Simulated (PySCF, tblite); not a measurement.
# C6H9FSeSi: geometry, infrared bands and NMR shifts

Aim: predict the infrared bands and NMR shifts of C6H9FSeSi (`C#C[C@@H]1[SiH2][C@H](F)[C@@H]1[Se]C`).

The runs use tblite 0.8.0 and PySCF 2.14.0, with density-fitted response routines of our own; the level of theory stands in each step. All values are computed, except where a source is named. Atoms count from 0, in the outputs and in this text.

## (1) The molecule as given

18 atoms, charge 0, multiplicity 1; geometry from: force field or distance geometry start.

Bonds of the start (Å): C0–C1 1.20, C1–C2 1.48, C2–Si3 1.86, Si3–C4 1.87, C4–F5 1.38, C4–C6 1.55, C6–Se7 1.98, Se7–C8 1.95, C6–C2 1.53, C0–H9 1.06, C2–H10 1.11, Si3–H11 1.48, Si3–H12 1.47, C4–H13 1.10, C6–H14 1.11, C8–H15 1.11, C8–H16 1.11, C8–H17 1.10.

## (2) Relaxing the molecule with GFN2-xTB

Job settings and geometry (Å):

```
{"job": {"kind": "relax", "xc": "GFN2-xTB", "basis": "xTB"}, "charge": 0, "multiplicity": 1}
C     -0.366200     1.941600    -1.952300
C     -0.539700     0.912600    -1.365700
C     -0.722300    -0.361900    -0.631700
Si    -2.306300    -0.292800     0.343900
C     -0.992500    -0.464700     1.662600
F     -0.940700     0.680300     2.429200
C      0.145000    -0.551000     0.619700
Se     1.586600     0.770100     0.920900
C      2.749900    -0.080300    -0.397100
H     -0.237900     2.853000    -2.468800
H     -0.699900    -1.234600    -1.320400
H     -3.114800    -1.524500     0.207500
H     -2.956800     1.022500     0.364200
H     -1.096200    -1.384300     2.264100
H      0.569200    -1.572100     0.636100
H      2.978100    -1.112800    -0.069400
H      2.249800    -0.092100    -1.386900
H      3.686000     0.497300    -0.474400
```

Started as:

```console
$ OMP_NUM_THREADS=1 python probes_run.py task.json out
```

This one command runs all jobs of the session in turn.

The log of the run:

```text
step      E/eV     max force
  0    -733.29116    2.353
  1    -733.41651    2.190
  2    -733.41475    4.093
  3    -733.50604    0.597
  4    -733.53974    0.565
  5    -733.58452    0.870
  6    -733.59558    0.356
  7    -733.60273    0.200
  8    -733.60728    0.380
  9    -733.61269    0.333
 10    -733.61652    0.163
 11    -733.62014    0.157
 12    -733.62331    0.282
 13    -733.62580    0.232
 14    -733.62732    0.092
 15    -733.62833    0.083
 16    -733.62924    0.147
 17    -733.63017    0.133
 18    -733.63111    0.069
 19    -733.63205    0.077
 20    -733.63295    0.121
 21    -733.63373    0.112
 22    -733.63443    0.067
 23    -733.63523    0.085
 24    -733.63623    0.125
 25    -733.63725    0.137
 26    -733.63805    0.076
 27    -733.63865    0.077
 28    -733.63927    0.086
 29    -733.63998    0.121
 30    -733.64065    0.093
 31    -733.64114    0.049
 32    -733.64152    0.063
 33    -733.64188    0.068
 34    -733.64218    0.055
 35    -733.64235    0.029
 36    -733.64243    0.025
 37    -733.64251    0.041
 38    -733.64264    0.052
 39    -733.64282    0.045
 40    -733.64301    0.038
 41    -733.64318    0.032
 42    -733.64333    0.044
 43    -733.64346    0.040
 44    -733.64354    0.023
 45    -733.64359    0.015
 46    -733.64363    0.022
 47    -733.64370    0.034
 48    -733.64381    0.037
 49    -733.64392    0.031
 50    -733.64403    0.027
 51    -733.64412    0.023
 52    -733.64421    0.028
 53    -733.64431    0.035
 54    -733.64441    0.028
 55    -733.64450    0.030
 56    -733.64459    0.023
 57    -733.64472    0.038
 58    -733.64487    0.039
 59    -733.64499    0.028
 60    -733.64506    0.021
 61    -733.64511    0.019
 62    -733.64516    0.025
 63    -733.64520    0.022
 64    -733.64525    0.026
 65    -733.64529    0.021
 66    -733.64533    0.016
 67    -733.64536    0.016
 68    -733.64539    0.015
 69    -733.64542    0.016
 70    -733.64545    0.013
 71    -733.64547    0.012
 72    -733.64549    0.011
 73    -733.64551    0.013
 74    -733.64554    0.015
 75    -733.64557    0.015
 76    -733.64560    0.013
 77    -733.64563    0.013
 78    -733.64566    0.014
 79    -733.64569    0.016
 80    -733.64571    0.010
 81    -733.64572    0.006
```

Along the way: (not every step is listed) (the energy doesn't fall at every step)

```
step  energy from step 0 (eV)  largest force (eV/Å)
   0                   0.0000                2.3530
   1                  -0.1254                2.1903
   2                  -0.1236                4.0927
   3                  -0.2149                0.5970
   4                  -0.2486                0.5654
   5                  -0.2934                0.8701
   6                  -0.3044                0.3555
   7                  -0.3116                0.2000
   8                  -0.3161                0.3796
  14                  -0.3362                0.0917
  20                  -0.3418                0.1211
  26                  -0.3469                0.0764
  32                  -0.3504                0.0633
  38                  -0.3515                0.0523
  44                  -0.3524                0.0230
  50                  -0.3529                0.0269
  56                  -0.3534                0.0230
  62                  -0.3540                0.0247
  68                  -0.3542                0.0152
  74                  -0.3544                0.0152
  76                  -0.3544                0.0127
  77                  -0.3545                0.0127
  78                  -0.3545                0.0144
  79                  -0.3545                0.0156
  80                  -0.3546                0.0104
  81                  -0.3546                0.0062
```

Distances of close pairs at the start and the end, largest changes first:

```
   bond  before (Å)  after (Å)  change (Å)
 C2–Si3       1.862      1.934      +0.072
 Si3–C4       1.869      1.929      +0.060
  C1–C2       1.482      1.438      -0.044
 C8–H16       1.109      1.087      -0.022
  C2–C6       1.534      1.556      +0.022
 C8–H15       1.107      1.088      -0.019
Si3–H11       1.480      1.461      -0.018
 C2–H10       1.112      1.094      -0.018
```

The next job starts from the end point, and lists it.

## (3) Vibrational analysis with GFN2-xTB

Job settings and geometry (Å):

```
{"job": {"kind": "ir", "xc": "GFN2-xTB", "basis": "xTB"}, "charge": 0, "multiplicity": 1}
C     -0.219076     1.872513    -1.951133
C     -0.468372     0.847561    -1.382545
C     -0.763587    -0.368813    -0.674873
Si    -2.396624    -0.321662     0.359361
C     -1.011145    -0.469688     1.693463
F     -0.835809     0.704922     2.413801
C      0.072170    -0.607553     0.615942
Se     1.554374     0.654532     0.968083
C      2.723975    -0.015678    -0.439966
H      0.001091     2.765305    -2.455116
H     -0.667097    -1.206307    -1.371789
H     -3.210656    -1.529027     0.235827
H     -3.118518     0.939462     0.384608
H     -1.010685    -1.271217     2.436980
H      0.512800    -1.609165     0.617538
H      2.933884    -1.070042    -0.274020
H      2.247823     0.136820    -1.405039
H      3.646691     0.554355    -0.389443
```

The log of the run:

```text
mode    cm-1     km/mol
  1      18.3      1.12
  2      79.7      1.74
  3     105.3      0.18
  4     126.6      1.36
  5     138.3      0.60
  6     149.9      0.14
  7     181.4      4.21
  8     229.7      3.92
  9     234.7      0.72
 10     311.1      4.58
 11     352.8      3.19
 12     453.5      1.50
 13     471.7     65.71
 14     497.3      1.32
 15     565.2     25.95
 16     576.1     20.50
 17     593.7     42.34
 18     621.3    132.23
 19     642.5     16.26
 20     666.6     35.52
 21     684.7     71.17
 22     728.8    236.69
 23     765.5     39.05
 24     870.0     21.27
 25     880.8      8.62
 26     915.4      1.29
 27     946.2     28.01
 28    1049.6     24.95
 29    1061.9      5.93
 30    1084.7     14.57
 31    1129.7     27.48
 32    1149.3      8.49
 33    1212.3      3.29
 34    1249.2      5.24
 35    1275.6      8.23
 36    1288.3     10.18
 37    1438.9      4.55
 38    1446.8      3.52
 39    2273.9     28.60
 40    2288.0    303.37
 41    2361.9    250.20
 42    2908.8      7.64
 43    2925.3     21.28
 44    2933.4     72.31
 45    2999.1     15.46
 46    3015.4     11.61
 47    3040.1     12.58
 48    3399.4      5.96
```

Which atoms move in the most intense modes:

```
cm⁻¹  km/mol                                 atoms
 472    65.7          H11 31 %, H12 27 %, Si3 19 %
 594    42.3  H12 27 %, H11 19 %, H9 19 %, C2 11 %
 621   132.2           H9 36 %, H11 21 %, H12 16 %
 685    71.2   H9 23 %, Si3 17 %, C4 16 %, C2 13 %
 729   236.7                    H11 40 %, H12 39 %
2288   303.4                              H11 96 %
2362   250.2                              H12 96 %
2933    72.3          H13 66 %, H10 14 %, H14 14 %
```

## (4) Nuclear shieldings: PBE0/pcSseg-1

Same as in step 3 but for these lines:

```diff
@@ -1,2 +1,2 @@
-{"job": {"kind": "ir", "xc": "GFN2-xTB", "basis": "xTB"}, "charge": 0, "multiplicity": 1}
+{"job": {"kind": "nmr", "xc": "PBE0", "basis": "pcSseg-1"}, "charge": 0, "multiplicity": 1}
 C     -0.219076     1.872513    -1.951133
```

Level: GIAO PBE0/pcSseg-1 NMR shielding, non-relativistic, gas phase.

The log of the run:

```text
coarse grid: 72376 points
cycle   1  E = -3023.6591564017  dE =  7.744e-02  |g| = 8.597e-01  |ddm| = 4.222e+00
cycle   2  E = -3023.6326513259  dE =  2.651e-02  |g| = 8.202e-01  |ddm| = 1.312e+00
cycle   3  E = -3023.7296674347  dE = -9.702e-02  |g| = 2.298e-01  |ddm| = 8.239e-01
cycle   4  E = -3023.7372306707  dE = -7.563e-03  |g| = 7.205e-02  |ddm| = 1.892e-01
cycle   5  E = -3023.7380910484  dE = -8.604e-04  |g| = 3.317e-02  |ddm| = 8.824e-02
cycle   6  E = -3023.7383531686  dE = -2.621e-04  |g| = 7.132e-03  |ddm| = 3.084e-02
cycle   7  E = -3023.7383650266  dE = -1.186e-05  |g| = 1.830e-03  |ddm| = 7.761e-03
cycle   8  E = -3023.7383658205  dE = -7.939e-07  |g| = 6.630e-04  |ddm| = 2.586e-03
final grid: 152200 points
cycle   9  E = -3023.7382539771  dE = -6.960e-08  |g| = 9.472e-04  |ddm| = 4.667e-03
cycle  10  E = -3023.7382537032  dE =  2.739e-07  |g| = 1.413e-03  |ddm| = 2.469e-03
cycle  11  E = -3023.7382542001  dE = -4.969e-07  |g| = 1.235e-04  |ddm| = 1.460e-03
cycle  12  E = -3023.7382542034  dE = -3.390e-09  |g| = 2.590e-05  |ddm| = 1.177e-04
cycle  13  E = -3023.7382542036  dE = -1.073e-10  |g| = 1.513e-05  |ddm| = 3.647e-05
converged SCF energy = -3023.7382542036

GIAO shielding tensors (ppm)
atom      isotropic    diamagn.    paramagn.     s11        s22        s33       span
  0 C      103.838     258.800    -154.962     30.464     47.842    233.208    202.744
  1 C      100.444     257.551    -157.106     -2.296      8.482    295.148    297.444
  2 C      166.030     250.803     -84.773    141.560    168.259    188.270     46.710
  3 Si     375.011     878.968    -503.957    335.795    374.303    414.936     79.140
  4 C       93.904     244.956    -151.053     55.062     83.919    142.730     87.668
  5 F      400.169     473.827     -73.658    319.414    388.042    493.051    173.636
  6 C      127.710     249.762    -122.052     92.879    135.858    154.393     61.513
  7 Se    1575.008    2996.917   -1421.909   1149.404   1476.481   2099.139    949.735
  8 C      172.431     248.138     -75.707    159.973    168.405    188.914     28.941
  9 H       29.675      34.647      -4.972     24.208     25.250     39.567     15.359
 10 H       28.896      29.647      -0.751     24.365     27.461     34.860     10.495
 11 H       26.732      28.217      -1.486     23.895     24.042     32.258      8.363
 12 H       26.889      27.782      -0.893     23.906     24.831     31.929      8.022
 13 H       26.412      29.274      -2.862     22.396     26.687     30.153      7.758
 14 H       27.636      32.845      -5.209     23.547     27.302     32.060      8.513
 15 H       29.806      29.658       0.148     23.784     26.931     38.704     14.920
 16 H       29.321      30.540      -1.219     21.903     29.815     36.246     14.343
 17 H       30.114      28.640       1.474     24.450     26.093     39.799     15.349
```

It took 2.1 min on 1 thread of Arm Neoverse N1, shared host; peak memory 1 GiB.

Shifts follow as δ = σ(reference) − σ, with reference shieldings (ppm) from runs at the same level and on the same kind of geometry: 1H TMS 31.72, 13C TMS 186.9, 29Si TMS 349.2, 19F CFCl3 170.9, 77Se Me2Se 1758. The references are single molecules in the gas phase, so shifts against H2O, NH3, PH3, H3PO4 or CFCl3 are not on the usual liquid scales and can be off by tens of ppm. Atoms listed in one row are averaged.

```
        atoms                                                environment  σ (ppm)  δ (ppm)
           C4                                  sp3 CH bonded to F and Si     93.9     93.0
           C1                                              alkyne carbon    100.4     86.5
           C0                                     terminal alkyne carbon    103.8     83.1
           C6                                        sp3 CH bonded to Se    127.7     59.2
           C2                            propargylic sp3 CH bonded to Si    166.0     20.9
           C8                                 methyl carbon bonded to Se    172.4     14.5
          H13                   hydrogen on an sp3 CH bonded to F and Si    26.41     5.30
          H11  hydrogen on a silicon bonded to 2 C, in a 4-membered ring    26.73     4.99
          H12  hydrogen on a silicon bonded to 2 C, in a 4-membered ring    26.89     4.83
          H14                         hydrogen on an sp3 CH bonded to Se    27.64     4.08
          H10              hydrogen on a propargylic sp3 CH bonded to Si    28.90     2.82
           H9                       hydrogen on a terminal alkyne carbon    29.68     2.04
H15, H16, H17                   hydrogen on a methyl carbon bonded to Se    29.75     1.97
          Si3           silicon bonded to 2 C, 2 H, in a 4-membered ring    375.0    -25.9
           F5                                  fluorine on an sp3 carbon    400.2   -229.2
          Se7                                     selenium bonded to 2 C     1575      183
```

The run also stored atomic charges by several schemes (e):

```
atoms  Mulliken    IAO  Hirshfeld  ESP fit
   C0     -0.40  -0.26      -0.12    -0.43
   C1      0.33  -0.03      -0.05    -0.07
   C2     -0.45  -0.40      -0.11     0.09
  Si3      0.69   0.75       0.36     0.36
   C4      0.06  -0.08      -0.03    -0.05
   F5     -0.33  -0.32      -0.11    -0.16
   C6     -0.36  -0.24      -0.05    -0.31
  Se7     -0.01   0.17       0.04    -0.03
   C8     -0.34  -0.55      -0.14    -0.50
```

Mayer bond orders: C0–C1 2.48, C1–C2 1.02, C2–Si3 0.85, Si3–C4 0.89, C4–F5 0.85, C4–C6 0.93, C6–Se7 1.04, Se7–C8 1.02, C6–C2 0.90.

Ring of atoms C2, Si3, C4, C6: NICS(0) 1.6, NICS(1) -0.8, NICS(1)zz 5.7 ppm (means of both faces; NICS(1) differs between them: -2.2 and 0.7).

The two faces differ (NICS(1)zz 0.9 and 10.5 ppm).

Orbitals, density, ELF and potential are computed afterwards from the orbital file.

Frontier orbitals at PBE0/pcSseg-1, with the share of their density that lies nearest to each atom:

```
orbital  energy (eV)                                                    lies on
   HOMO        -5.90                                                   Se7 79 %
   LUMO        -0.30  Si3 26 %; H11, H12 about 18 % each; C2, C4 about 7 % each
```

ELF in a plane through or near 6 of the atoms.

Values, 10 rows by 14 columns:
```
0.00 0.00 0.00 0.00 0.00 0.00 0.00 0.00 0.00 0.00 0.00 0.00 0.00 0.00
0.00 0.00 0.00 0.00 0.00 0.16 0.07 0.01 0.00 0.00 0.00 0.00 0.00 0.00
0.00 0.00 0.00 0.00 0.11 0.99 0.94 0.44 0.13 0.00 0.00 0.00 0.00 0.00
0.00 0.00 0.00 0.00 0.07 0.58 0.53 0.84 0.17 0.42 0.99 0.78 0.00 0.00
0.00 0.00 0.01 0.03 0.04 0.04 0.19 0.27 0.10 0.64 0.99 0.78 0.01 0.00
0.00 0.00 0.98 0.97 0.55 0.61 0.62 0.51 0.29 0.92 0.51 0.07 0.00 0.00
0.00 0.00 0.66 0.59 0.27 0.68 0.61 0.35 0.63 0.88 0.21 0.01 0.00 0.00
0.00 0.00 0.00 0.00 0.02 0.44 0.32 0.01 0.48 1.00 0.59 0.00 0.00 0.00
0.00 0.00 0.00 0.00 0.00 0.00 0.00 0.00 0.00 0.00 0.00 0.00 0.00 0.00
0.00 0.00 0.00 0.00 0.00 0.00 0.00 0.00 0.00 0.00 0.00 0.00 0.00 0.00
```
The map spans 12.4 Å across and 12.0 Å up, centred on the molecule. Atoms in the plane (x, y in Å): C0 (-0.7, 2.6), C4 (1.6, -1.2), H9 (-1.2, 3.4), H12 (2.9, 1.3), H13 (1.9, -2.2), H17 (-3.6, -0.7).

On the surface of density 0.002 e/bohr³ the electrostatic potential runs from -1.32 V near Se7 to 1.47 V near Si3.

## (5) What came out

| quantity | value |
| --- | --- |
| strongest single infrared mode (GFN2-xTB) | 2288 cm⁻¹, 303 km/mol |
| zero-point energy (GFN2-xTB) | 77.7 kcal/mol |
| 13C shifts against TMS (PBE0/pcSseg-1) | 93.0, 86.5, 83.1, 59.2, 20.9, 14.5 ppm |
| 1H shifts against TMS (PBE0/pcSseg-1, means over atoms taken as alike) | 5.30, 4.99, 4.83, 4.08, 2.82, 2.04, 1.97 ppm |
| 29Si shifts against TMS (PBE0/pcSseg-1) | -25.9 ppm |
| 19F shifts against CFCl3 (PBE0/pcSseg-1) | -229.2 ppm |
| 77Se shifts against Me2Se (PBE0/pcSseg-1) | 183 ppm |
| surface potential, least and greatest | -1.32 V and 1.47 V |

In words: The optimisation took 81 steps and gained 0.355 eV; among the close pairs (by a distance rule), C2–Si3 changed most, from 1.862 to 1.934 Å. All 48 modes are real, so the xTB geometry is a minimum. The strongest single mode, at 2288 cm⁻¹, moves mainly H11. Unscaled tight-binding wavenumbers are off by several per cent, some by more. Its intensities can rank the bands wrongly. C4 (sp3 CH bonded to F and Si) lies farthest downfield among carbon, at 93.0 ppm; deshielded by the electronegative neighbour. H13 (hydrogen on an sp3 CH bonded to F and Si) lies farthest downfield among hydrogen, at 5.30 ppm; its carbon carries F, which withdraws density. At PBE0/pcSseg-1: Shielding is most anisotropic at Se7 (span 950 ppm, paramagnetic term -1422 ppm). By nearest atom (PBE0/pcSseg-1), the HOMO sits on Se7 79 % and the LUMO on Si3 26 %; H11, H12 about 18 % each. Spin-orbit coupling is left out, which matters for shieldings and couplings at and beside the heavy atoms.
